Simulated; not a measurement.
**LaBi: a single-point run**

The task is a single-point run on LaBi. The structure is shown as the input types it.

Method: density functional or hybrid calculation with the settings of its input, plane waves (as first typed).

1 further run of the same task is left out (for a known fault of the program).

### 1 The structure to begin with

It takes space group Fm-3m (No. 225, cubic). The conventional cell has a = 6.660 Å, b = 6.660 Å, c = 6.660 Å, α = 90.00°, β = 90.00°, γ = 90.00°. La (site symmetry m-3m) has 6 Bi at 3.33 Å as nearest neighbours. Around Bi (site symmetry m-3m) lie 6 La at 3.33 Å.

The input asks for a charge of +1 e on the cell.

Coordinates:

```
La Bi
1.0
     0.00000    3.32998    3.32998
     3.32998    0.00000    3.32998
     3.32998    3.32998    0.00000
La Bi
1 1
Direct
  0.00000 0.00000 0.00000
  0.50000 0.50000 0.50000
```

### 2 Input and run

The input, input.yaml:

```yaml
crystal:
  lattice:
    - [0.0, 3.3299842828, 3.3299842828]
    - [3.3299842828, 0.0, 3.3299842828]
    - [3.3299842828, 3.3299842828, 0.0]
  atoms:
    - { symbol: La, position: [0.0, 0.0, 0.0] }
    - { symbol: Bi, position: [0.5, 0.5, 0.5] }
kpoints:
  mp_grid: { grid: [4, 4, 4] }
hamiltonian:
  xc: pbe
scf:
  occupations: { method: fermi_dirac, width: 0.02 }
  n_extra_bands: 4
  max_iter: 51
output:
  forces: true
  stress: true
  eigenvalues: true
total_charge: 1
```

Run with:

```
$ dft run input.yaml --threads 4 --pin off --max-ram 3686MiB --backend cpu --events-out ev --progress --plain --runs-dir out
```

The log of the run, cut to the lines that bear on the results:

```text
Warning: RAYON_NUM_THREADS=4 ignored (pool sized by the plan → 4); use --threads N
scf.n_extra_bands = 4 over 13 filled bands (N_el = 25.0): the run solves 17 bands
[...]
Pseudopotentials: kind: paw
Pseudopotential: La, paw, valence charge 11, recommended cutoff 420 eV (normal), La.paw
Pseudopotential: Bi, paw, valence charge 15, recommended cutoff 420 eV (normal), Bi.paw
Functional definition: PBE
[...]
Crystal: 2 atoms, lattice volume = 73.851 Å³
Basis set: ecut = 420 eV, 1459 PW (Γ), exchange–correlation on 64×64×64 points (8 copies of the dense FFT grid, shifted against one another)
Bands: 17, of which v1, the nominal top of the filled ones, is band 13 counted from 1 (12 counted from 0)
Symmetry: 48 space group operations
Space group: Fm-3m (ITA 225), of the structure as read, at distance tolerance 4.2e-5 Å
k-points: 8 of 64
[...]
SCF iter   1: F=—  HF=-18659.381676 eV  |F-HF|=—  |Δ(HF+E_count)|=         —  Δρ=5.22e-2  dr2=2.86e0  ethr=1.77e-3  ⟨swp⟩=5.1  Hψ=569  notcnv=0
[...]
SCF iter   7: F=-18658.036953 eV  HF=-18658.036953 eV  |F-HF|=1.33e-8  |Δ(HF+E_count)|=   3.13e-7  Δρ=3.77e-6  dr2=1.78e-8  ethr=4.00e-10  ⟨swp⟩=8.2  Hψ=781  notcnv=0
[...]
SCF converged after 7 iterations
Free energy (F): -18658.036953 eV
[...]
E sigma→0 (E₀):  -18658.033391 eV
Entropy (-TS):   -0.007123 eV (-3.561 meV/atom)
Fermi energy:    8.920104 eV
[...]
--- Forces (eV/Å), atoms counted from 1 ---
  atom   1  La    -0.00000000     0.00000000    -0.00000000
  atom   2  Bi     0.00000000    -0.00000000     0.00000000
[...]
--- Stress (GPa, compression-positive) ---
        8.736305       0.000000      -0.000000
        0.000000       8.736305      -0.000000
        0.000000       0.000000       8.736305
  P = ⅓ Tr σ = 8.7363 GPa (87.363 kbar)
--- Band table (eV; the first three rows and the last of 8) ---
  k-point 0: bands = ["-23.1349", "-12.1391", "-12.1391", "-12.0910", "-12.0910", "-12.0910", "-6.7017", "-6.7017", "-6.7017", "-0.6208", "9.9696", "9.9696", "9.9696", "11.2478", "11.2478", "11.2478", "11.2623"]
[...]
```

Run time: 0.69 s. Hardware: 4 threads of Arm Neoverse V2, shared host; peak memory 0.42 GiB.

### 3 A second look at the input

This run ends as converged. Convergence says nothing about whether the input makes sense.

The suspect setting: total_charge is 1. With this charge the calculation describes a differently charged system.

To check: delete total_charge (the default then holds).

### 4 Second run, to compare

Level of this run: DFT, PBE, plane waves, PAW.

Besides the cure, the input differs in scf.max_iter.

input.yaml, as its differences from that of step 2:

```diff
@@ -15,3 +15,2 @@
   n_extra_bands: 4
-  max_iter: 51
 output:
@@ -20,2 +19 @@
   eigenvalues: true
-total_charge: 1
```

Run with:

```
$ dft run input.yaml --threads 4 --pin off --max-ram 3686MiB --backend cpu --events-out ev --progress --plain --runs-dir out
```

The main lines of its log:

```text
[...]
Basis set: ecut = 420 eV, 1459 PW (Γ), exchange–correlation on 64×64×64 points (8 copies of the dense FFT grid, shifted against one another)
[...]
k-points: 8 of 64
[...]
SCF iter   1: F=—  HF=-18648.738373 eV  |F-HF|=—  |Δ(HF+E_count)|=         —  Δρ=1.08e-3  dr2=1.37e-3  ethr=1.77e-3  ⟨swp⟩=4.5  Hψ=576  notcnv=0
preconditioner: auto → none  [insulator: Δε(μ)=0.395 eV  Ē_g=5.188 eV  σ=0.020 eV  W_gap=1.00  n_scr=14 (ndim 8)  ℏωp=12.2 eV  f_vac=0.000  D(μ)=0.00/eV (n_scr^D=0)  ε∞_Penn≈6.5]
SCF iter   2: F=—  HF=-18648.738621 eV  |F-HF|=—  |Δ(HF+E_count)|=   2.49e-4  Δρ=6.77e-4  dr2=7.26e-4  ethr=5.26e-6  ⟨swp⟩=3.2  Hψ=382  notcnv=0
[...]
SCF iter   5: F=—  HF=-18648.738561 eV  |F-HF|=—  |Δ(HF+E_count)|=   6.35e-6  Δρ=2.75e-5  dr2=8.29e-7  ethr=7.28e-8  ⟨swp⟩=2.0  Hψ=225  notcnv=0
SCF iter   6: F=-18648.738561 eV  HF=-18648.738561 eV  |F-HF|=6.59e-8  |Δ(HF+E_count)|=   6.09e-8  Δρ=8.40e-6  dr2=8.74e-8  ethr=3.85e-10  ⟨swp⟩=4.2  Hψ=663  notcnv=0
[...]
SCF converged after 6 iterations
Free energy (F): -18648.738561 eV
[...]
E sigma→0 (E₀):  -18648.738559 eV
[...]
Fermi energy:    9.761418 eV
[...]
  P = ⅓ Tr σ = 0.0785 GPa (0.785 kbar)
[...]
```

Run time: 0.46 s. Hardware: 4 threads of Arm Neoverse V2, shared host; peak memory 0.41 GiB.

| run | ending | energy change | pressure (GPa) | gap (eV) | force (eV/Å) | cycles | time |
| --- | --- | --- | --- | --- | --- | --- | --- |
| first try | converged | not comparable | 8.7 | 0.00 | 0.00 | 7 | 0.69 s |
| second try | converged | - | 0.1 | 0.00 | 0.00 | 6 | 0.46 s |

### 5 What came out

| quantity | value |
| --- | --- |
| first try | converged, 7 SCF cycles |
| fault in the input | wrong charge |
| second try | converged, 6 SCF cycles |
| energy (zero set by the potentials) | -18648.7386 eV |
| pressure | 0.08 GPa |
| gap on the mesh | none (metal on this mesh) |
| largest force | 0.000 eV/Å |

What this shows: Both runs converge, but their results differ; on mending, the pressure goes from 8.7 to 0.1 GPa. Only the second answers the question as it was meant.
